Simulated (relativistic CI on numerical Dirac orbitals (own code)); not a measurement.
# P²⁺: one ion under different settings

Aim: see what numerical and physical settings do to the SCF, the total energy and the lowest levels of P²⁺.

The numbers are computed with relativistic CI on numerical Dirac orbitals (own code) version 3 (Dirac-Coulomb-Breit CI, KLI orbitals optimised for each configuration, model QED (radiative potential, 1s self-energy scaled to tabulated hydrogen-like ionisation energies), numerical settings as typed), except any that are marked as measured or tabulated.

## (1) The system

- ion: P²⁺ (P III)
- nuclear charge: 15
- electrons: 13
- isotope: A = 31

## (2) The usual input

Input settings:

```ini
atom P  Z=15  charge=2  electrons=13
nucleus A=31  rms_radius_fm=3.1889
hamiltonian dirac-coulomb  breit=on  qed=on  c_scale=1
orbitals kli  potential=per-configuration
slater_scale 1
correlation none
mixing on
grid step=0.0125 r_max=34.3
scf mixing=0.4 start=green max_iterations=150 tolerance=2e-08 node_fill=0.05
configurations
  [Ne] 3s2 3p
  [Ne] 3s 3p2
  [Ne] 3s2 3d
  [Ne] 3p3
  [Ne] 3s 3p 3d
end
```

On the command line:

```sh
> python run_levels.py task.json out
```

One command runs all members of the session, one after another, from task.json.

Results of the run (chosen fields of its result record, rounded):

```text
status: converged
levels [i, E_cm, J2, conf, term, w_term, w_jj]:
  - [0, 0, 1, "3s2 3p", "2P*", 0.948, 0.948]
  - [1, 532.50991, 3, "3s2 3p", "2P*", 0.9477, 0.9477]
  - [2, 55449.847, 1, "3s 3p2", "4P", 0.9999, 0.4512]
  - [3, 55652.841, 3, "3s 3p2", "4P", 1, 0.8912]
  - [4, 55980.839, 5, "3s 3p2", "4P", 0.9999, 0.6577]
  - [5, 80207.181, 3, "3s 3p2", "2D", 0.7763, 0.5198]
  - [6, 80236.682, 5, "3s 3p2", "2D", 0.7759, 0.5091]
  - [7, 110061.01, 1, "3s 3p2", "2S", 0.9996, 0.6622]
  - [8, 126141.64, 1, "3s 3p2", "2P", 0.9996, 0.6674]
  - [9, 126506.39, 3, "3s 3p2", "2P", 0.9994, 0.5496]
  - [10, 131100.07, 3, "3s2 3d", "2D", 0.7758, 0.7758]
  - [11, 131107.3, 5, "3s2 3d", "2D", 0.776, 0.776]
  - [12, 144982.58, 3, "3s 3p 3d", "2D*", 0.5225, 0.2432]
  - [13, 145047.9, 5, "3s 3p 3d", "2D*", 0.5218, 0.4781]
  - "... 16 more rows left out ..."
total_energy [Ha]: -340.42365554
n_levels_all: 40
overlap: 2.00308e-13
scf_iterations: [10, 10, 10, 10, 11]
orbital_energies [Ha]: {"1s": -77.6364, "2s": -7.56096, "2p1/2": -5.75204, "2p3/2": -5.71833, "3s": -1.43464, "3p1/2": -1.08432, "3p3/2": -1.08157}
configurations [conf, odd, states, E_av_Ha, breit_Ha, qed_Ha]:
  - ["3s2 3p", 1, 6, -340.4869353, 0.06968, 0.04582]
  - ["3s 3p2", 0, 30, -340.1495239, 0.06964, 0.04565]
  - ["3s2 3d", 0, 10, -339.9935239, 0.06949, 0.04584]
  - ["3p3", 1, 20, -339.7179886, 0.0696, 0.04547]
  - ["3s 3p 3d", 1, 120, -339.6863717, 0.06945, 0.04566]
scf_steps of the first configuration [iteration, E_Ha, residual, outer_eigenvalue_Ha]:
  - [1, -337.5145079, 1.28, -1.516]
  - [2, -339.8825142, 0.564, -1.231]
  - [3, -340.4859818, 0.0333, -1.072]
  - [4, -340.4865366, 0.0123, -1.081]
  - [5, -340.4869289, 0.000431, -1.081]
  - [6, -340.4869342, 0.000151, -1.081]
  - [7, -340.4869355, 3.97e-05, -1.082]
  - [8, -340.4869353, 1.29e-06, -1.082]
  - [9, -340.4869353, 3.4e-07, -1.082]
  - [10, -340.4869353, 3.43e-09, -1.082]
```

Run time: 0.11 s. Hardware: 1 thread, shared host.

## (3) QED terms off, Breit term off, potential mixing 0.05

Input settings:

```ini
atom P  Z=15  charge=2  electrons=13
nucleus A=31  rms_radius_fm=3.1889
hamiltonian dirac-coulomb  breit=off  qed=off  c_scale=1
orbitals kli  potential=per-configuration
slater_scale 1
correlation none
mixing on
grid step=0.0125 r_max=34.3
scf mixing=0.05 start=green max_iterations=150 tolerance=2e-08 node_fill=0.05
configurations
  [Ne] 3s2 3p
  [Ne] 3s 3p2
  [Ne] 3s2 3d
  [Ne] 3p3
  [Ne] 3s 3p 3d
end
```

From the record:

```text
status: converged
levels [i, E_cm, J2, conf, term, w_term]:
  - [0, 0, 1, "3s2 3p", "2P*", 0.948]
  - [1, 559.4368, 3, "3s2 3p", "2P*", 0.9477]
  - [2, 55490.109, 1, "3s 3p2", "4P", 0.9999]
  - [3, 55702.611, 3, "3s 3p2", "4P", 1]
  - [4, 56050.111, 5, "3s 3p2", "4P", 0.9999]
  - [5, 80260.549, 3, "3s 3p2", "2D", 0.7763]
  - [6, 80294.462, 5, "3s 3p2", "2D", 0.7758]
  - [7, 110114.08, 1, "3s 3p2", "2S", 0.9995]
  - "... 22 more rows left out ..."
total_energy [Ha]: -340.539206
n_levels_all: 40
overlap: 2.00868e-13
scf_iterations: [12, 11, 13, 12, 13]
orbital_energies [Ha]: {"1s": -77.6364, "2s": -7.56096, "2p1/2": -5.75204, "2p3/2": -5.71833, "3s": -1.43464, "3p1/2": -1.08432, "3p3/2": -1.08157}
configurations [conf, odd, states, E_av_Ha, breit_Ha, qed_Ha]:
  - ["3s2 3p", 1, 6, -340.4869353, 0, 0]
  - ["3s 3p2", 0, 30, -340.1495239, 0, 0]
  - ["3s2 3d", 0, 10, -339.9935239, 0, 0]
  - ["3p3", 1, 20, -339.7179886, 0, 0]
  - ["3s 3p 3d", 1, 120, -339.6863717, 0, 0]
scf_steps of the first configuration [iteration, E_Ha, residual, outer_eigenvalue_Ha]:
  - [1, -337.5145079, 1.28, -1.516]
  - [2, -337.894771, 1.2, -1.475]
  - [3, -340.4828857, 0.0633, -1.067]
  - [4, -340.48577, 0.0262, -1.076]
  - [5, -340.4867607, 0.0102, -1.078]
  - [6, -340.4869192, 0.00111, -1.08]
  - [7, -340.4869297, 0.000206, -1.081]
  - [8, -340.4869359, 7.15e-05, -1.082]
  - [9, -340.4869355, 4.52e-05, -1.082]
  - [10, -340.4869353, 2.95e-06, -1.082]
  - [11, -340.4869353, 1.26e-06, -1.082]
  - [12, -340.4869353, 7.89e-09, -1.082]
```

Wall time 0.087 s (1 thread, shared host).

## (4) Potential mixing 0.1

Input settings:

```ini
atom P  Z=15  charge=2  electrons=13
nucleus A=31  rms_radius_fm=3.1889
hamiltonian dirac-coulomb  breit=on  qed=on  c_scale=1
orbitals kli  potential=per-configuration
slater_scale 1
correlation none
mixing on
grid step=0.0125 r_max=34.3
scf mixing=0.1 start=green max_iterations=150 tolerance=2e-08 node_fill=0.05
configurations
  [Ne] 3s2 3p
  [Ne] 3s 3p2
  [Ne] 3s2 3d
  [Ne] 3p3
  [Ne] 3s 3p 3d
end
```

From the record:

```text
status: converged
levels [i, E_cm, J2, conf, term, w_term]:
  - [0, 0, 1, "3s2 3p", "2P*", 0.948]
  - [1, 532.50991, 3, "3s2 3p", "2P*", 0.9477]
  - [2, 55449.847, 1, "3s 3p2", "4P", 0.9999]
  - [3, 55652.841, 3, "3s 3p2", "4P", 1]
  - [4, 55980.839, 5, "3s 3p2", "4P", 0.9999]
  - [5, 80207.181, 3, "3s 3p2", "2D", 0.7763]
  - [6, 80236.682, 5, "3s 3p2", "2D", 0.7759]
  - [7, 110061.01, 1, "3s 3p2", "2S", 0.9996]
  - "... 22 more rows left out ..."
total_energy [Ha]: -340.42365554
n_levels_all: 40
overlap: 2.01772e-13
scf_iterations: [11, 11, 12, 11, 12]
orbital_energies [Ha]: {"1s": -77.6364, "2s": -7.56096, "2p1/2": -5.75204, "2p3/2": -5.71833, "3s": -1.43464, "3p1/2": -1.08432, "3p3/2": -1.08157}
configurations [conf, odd, states, E_av_Ha, breit_Ha, qed_Ha]:
  - ["3s2 3p", 1, 6, -340.4869353, 0.06968, 0.04582]
  - ["3s 3p2", 0, 30, -340.1495239, 0.06964, 0.04565]
  - ["3s2 3d", 0, 10, -339.9935239, 0.06949, 0.04584]
  - ["3p3", 1, 20, -339.7179886, 0.0696, 0.04547]
  - ["3s 3p 3d", 1, 120, -339.6863717, 0.06945, 0.04566]
scf_steps of the first configuration [iteration, E_Ha, residual, outer_eigenvalue_Ha]:
  - [1, -337.5145079, 1.28, -1.516]
  - [2, -338.2524679, 1.11, -1.435]
  - [3, -340.4835109, 0.059, -1.068]
  - [4, -340.4859601, 0.0241, -1.076]
  - [5, -340.4869112, 0.0038, -1.08]
  - [6, -340.4869211, 0.000813, -1.081]
  - [7, -340.4869355, 1.49e-05, -1.082]
  - [8, -340.4869358, 7.16e-05, -1.082]
  - [9, -340.4869353, 1.22e-06, -1.082]
  - [10, -340.4869353, 5.19e-06, -1.082]
  - [11, -340.4869353, 1.45e-08, -1.082]
```

Run time: 0.11 s. Hardware: 1 thread, shared host.

## (5) Iteration limit 20, speed-of-light factor 2

Input settings:

```ini
atom P  Z=15  charge=2  electrons=13
nucleus A=31  rms_radius_fm=3.1889
hamiltonian dirac-coulomb  breit=on  qed=on  c_scale=2
orbitals kli  potential=per-configuration
slater_scale 1
correlation none
mixing on
grid step=0.0125 r_max=34.3
scf mixing=0.4 start=green max_iterations=20 tolerance=2e-08 node_fill=0.05
configurations
  [Ne] 3s2 3p
  [Ne] 3s 3p2
  [Ne] 3s2 3d
  [Ne] 3p3
  [Ne] 3s 3p 3d
end
```

From the record:

```text
status: converged
levels [i, E_cm, J2, conf, term, w_term]:
  - [0, 0, 1, "3s2 3p", "2P*", 0.9474]
  - [1, 133.03735, 3, "3s2 3p", "2P*", 0.9473]
  - [2, 54891.751, 1, "3s 3p2", "4P", 1]
  - [3, 54941.976, 3, "3s 3p2", "4P", 1]
  - [4, 55024.23, 5, "3s 3p2", "4P", 1]
  - [5, 79513.954, 3, "3s 3p2", "2D", 0.7799]
  - [6, 79520.764, 5, "3s 3p2", "2D", 0.7798]
  - [7, 109238.61, 1, "3s 3p2", "2S", 1]
  - "... 22 more rows left out ..."
total_energy [Ha]: -339.84259021
n_levels_all: 40
overlap: 2.00703e-13
scf_iterations: [10, 10, 10, 10, 10]
orbital_energies [Ha]: {"1s": -77.4681, "2s": -7.53572, "2p1/2": -5.73635, "2p3/2": -5.72796, "3s": -1.43209, "3p1/2": -1.08317, "3p3/2": -1.08249}
configurations [conf, odd, states, E_av_Ha, breit_Ha, qed_Ha]:
  - ["3s2 3p", 1, 6, -339.8508134, 0.01738, 0.04208]
  - ["3s 3p2", 0, 30, -339.5161926, 0.01737, 0.04192]
  - ["3s2 3d", 0, 10, -339.3576648, 0.01733, 0.0421]
  - ["3p3", 1, 20, -339.087639, 0.01736, 0.04176]
  - ["3s 3p 3d", 1, 120, -339.0534459, 0.01732, 0.04194]
scf_steps of the first configuration [iteration, E_Ha, residual, outer_eigenvalue_Ha]:
  - [1, -336.9217744, 1.27, -1.514]
  - [2, -339.254648, 0.56, -1.231]
  - [3, -339.8498891, 0.0328, -1.073]
  - [4, -339.8504212, 0.0121, -1.082]
  - [5, -339.8508069, 0.00043, -1.082]
  - [6, -339.8508123, 0.000147, -1.082]
  - [7, -339.8508136, 3.94e-05, -1.082]
  - [8, -339.8508134, 1.35e-06, -1.082]
  - [9, -339.8508134, 3.3e-07, -1.082]
  - [10, -339.8508134, 3.35e-09, -1.082]
```

Run time: 0.11 s. Hardware: 1 thread, shared host.

A changed speed of light describes a fictitious ion. The QED potentials keep the true α.

## (6) Slater scale 0.6

Input settings:

```ini
atom P  Z=15  charge=2  electrons=13
nucleus A=31  rms_radius_fm=3.1889
hamiltonian dirac-coulomb  breit=on  qed=on  c_scale=1
orbitals kli  potential=per-configuration
slater_scale 0.6
correlation none
mixing on
grid step=0.0125 r_max=34.3
scf mixing=0.4 start=green max_iterations=150 tolerance=2e-08 node_fill=0.05
configurations
  [Ne] 3s2 3p
  [Ne] 3s 3p2
  [Ne] 3s2 3d
  [Ne] 3p3
  [Ne] 3s 3p 3d
end
```

From the record:

```text
status: converged
levels [i, E_cm, J2, conf, term, w_term]:
  - [0, 0, 1, "3s2 3p", "2P*", 0.9778]
  - [1, 551.07884, 3, "3s2 3p", "2P*", 0.9777]
  - [2, 60558.451, 1, "3s 3p2", "4P", 0.9998]
  - [3, 60754.53, 3, "3s 3p2", "4P", 1]
  - [4, 61067.124, 5, "3s 3p2", "4P", 0.9998]
  - [5, 77761.428, 3, "3s 3p2", "2D", 0.8842]
  - [6, 77784.482, 5, "3s 3p2", "2D", 0.8839]
  - [7, 93446.436, 1, "3s 3p2", "2S", 0.9989]
  - "... 22 more rows left out ..."
total_energy [Ha]: -340.39278127
n_levels_all: 40
overlap: 2.00308e-13
scf_iterations: [10, 10, 10, 10, 11]
orbital_energies [Ha]: {"1s": -77.6364, "2s": -7.56096, "2p1/2": -5.75204, "2p3/2": -5.71833, "3s": -1.43464, "3p1/2": -1.08432, "3p3/2": -1.08157}
configurations [conf, odd, states, E_av_Ha, breit_Ha, qed_Ha]:
  - ["3s2 3p", 1, 6, -340.4869353, 0.06968, 0.04582]
  - ["3s 3p2", 0, 30, -340.1495239, 0.06964, 0.04565]
  - ["3s2 3d", 0, 10, -339.9935239, 0.06949, 0.04584]
  - ["3p3", 1, 20, -339.7179886, 0.0696, 0.04547]
  - ["3s 3p 3d", 1, 120, -339.6863717, 0.06945, 0.04566]
scf_steps of the first configuration [iteration, E_Ha, residual, outer_eigenvalue_Ha]:
  - [1, -337.5145079, 1.28, -1.516]
  - [2, -339.8825142, 0.564, -1.231]
  - [3, -340.4859818, 0.0333, -1.072]
  - [4, -340.4865366, 0.0123, -1.081]
  - [5, -340.4869289, 0.000431, -1.081]
  - [6, -340.4869342, 0.000151, -1.081]
  - [7, -340.4869355, 3.97e-05, -1.082]
  - [8, -340.4869353, 1.29e-06, -1.082]
  - [9, -340.4869353, 3.4e-07, -1.082]
  - [10, -340.4869353, 3.43e-09, -1.082]
```

Wall time 0.1 s (1 thread, shared host).

## (7) Potential mixing 0.001

Input settings:

```ini
atom P  Z=15  charge=2  electrons=13
nucleus A=31  rms_radius_fm=3.1889
hamiltonian dirac-coulomb  breit=on  qed=on  c_scale=1
orbitals kli  potential=per-configuration
slater_scale 1
correlation none
mixing on
grid step=0.0125 r_max=34.3
scf mixing=0.001 start=green max_iterations=74 tolerance=2e-08 node_fill=0.05
configurations
  [Ne] 3s2 3p
  [Ne] 3s 3p2
  [Ne] 3s2 3d
  [Ne] 3p3
  [Ne] 3s 3p 3d
end
```

From the record:

```text
status: converged
levels [i, E_cm, J2, conf, term, w_term]:
  - [0, 0, 1, "3s2 3p", "2P*", 0.948]
  - [1, 532.50991, 3, "3s2 3p", "2P*", 0.9477]
  - [2, 55449.847, 1, "3s 3p2", "4P", 0.9999]
  - [3, 55652.841, 3, "3s 3p2", "4P", 1]
  - [4, 55980.839, 5, "3s 3p2", "4P", 0.9999]
  - [5, 80207.181, 3, "3s 3p2", "2D", 0.7763]
  - [6, 80236.682, 5, "3s 3p2", "2D", 0.7759]
  - [7, 110061.01, 1, "3s 3p2", "2S", 0.9996]
  - "... 22 more rows left out ..."
total_energy [Ha]: -340.42365554
n_levels_all: 40
overlap: 2.01204e-13
scf_iterations: [14, 14, 16, 16, 16]
orbital_energies [Ha]: {"1s": -77.6364, "2s": -7.56096, "2p1/2": -5.75204, "2p3/2": -5.71833, "3s": -1.43464, "3p1/2": -1.08432, "3p3/2": -1.08157}
configurations [conf, odd, states, E_av_Ha, breit_Ha, qed_Ha]:
  - ["3s2 3p", 1, 6, -340.4869353, 0.06968, 0.04582]
  - ["3s 3p2", 0, 30, -340.1495239, 0.06964, 0.04565]
  - ["3s2 3d", 0, 10, -339.9935239, 0.06949, 0.04584]
  - ["3p3", 1, 20, -339.7179886, 0.0696, 0.04547]
  - ["3s 3p 3d", 1, 120, -339.6863717, 0.06945, 0.04566]
scf_steps of the first configuration [iteration, E_Ha, residual, outer_eigenvalue_Ha]:
  - [1, -337.5145079, 1.28, -1.516]
  - [2, -337.5223297, 1.28, -1.515]
  - [3, -340.4825567, 0.0651, -1.067]
  - [4, -340.4849114, 0.0255, -1.081]
  - [5, -340.4855223, 0.0246, -1.078]
  - [6, -340.4869066, 0.00229, -1.08]
  - [7, -340.4869179, 0.00148, -1.08]
  - [8, -340.4869155, 0.00212, -1.081]
  - [9, -340.4869359, 5.04e-05, -1.082]
  - [10, -340.4869357, 1.82e-05, -1.082]
  - [11, -340.4869353, 7.95e-06, -1.082]
  - [12, -340.4869353, 2.65e-07, -1.082]
  - [13, -340.4869353, 1.77e-07, -1.082]
  - [14, -340.4869353, 1.23e-08, -1.082]
```

It took 0.12 s on 1 thread, shared host.

An extreme setting, but here it did no harm: energy and levels are those of the usual run.

## (8) The runs side by side

| setting | total energy less usual (Ha) | largest shift of a level among the lowest eight of both runs, same label and place (cm⁻¹) | SCF iterations | time | lowest level | kind of change |
| --- | --- | --- | --- | --- | --- | --- |
| usual | 0 | 0 | 51 | 0.11 s | 3p 2P°1/2 | - |
| QED terms off, Breit term off, potential mixing 0.05 | -0.116 | 69.3 | 61 | 0.087 s | 3p 2P°1/2 | model term |
| potential mixing 0.1 | 0 | 0 | 57 | 0.11 s | 3p 2P°1/2 | numerical |
| iteration limit 20, speed-of-light factor 2 | 0.581 | 957 | 50 | 0.11 s | 3p 2P°1/2 | unphysical constant |
| Slater scale 0.6 | 0.0309 | 16600 | 51 | 0.1 s | 3p 2P°1/2 | model term |
| potential mixing 0.001 | 0 | 0 | 76 | 0.12 s | 3p 2P°1/2 | extreme, harmless here |

## (9) What came out

```
                    quantity         value
lowest level, usual settings     3p 2P°1/2
                total energy  -340.4237 Ha
            first excitation    532.5 cm⁻¹
```

In words: Among the runs whose levels can be followed, they move most under «Slater scale 0.6» (model term), by up to 16600 cm⁻¹. No visible change in the result comes from «potential mixing 0.1» or «potential mixing 0.001». Only the listed configurations are in the model. Near neutrality, missing correlation can shift configurations against each other by thousands of cm⁻¹.
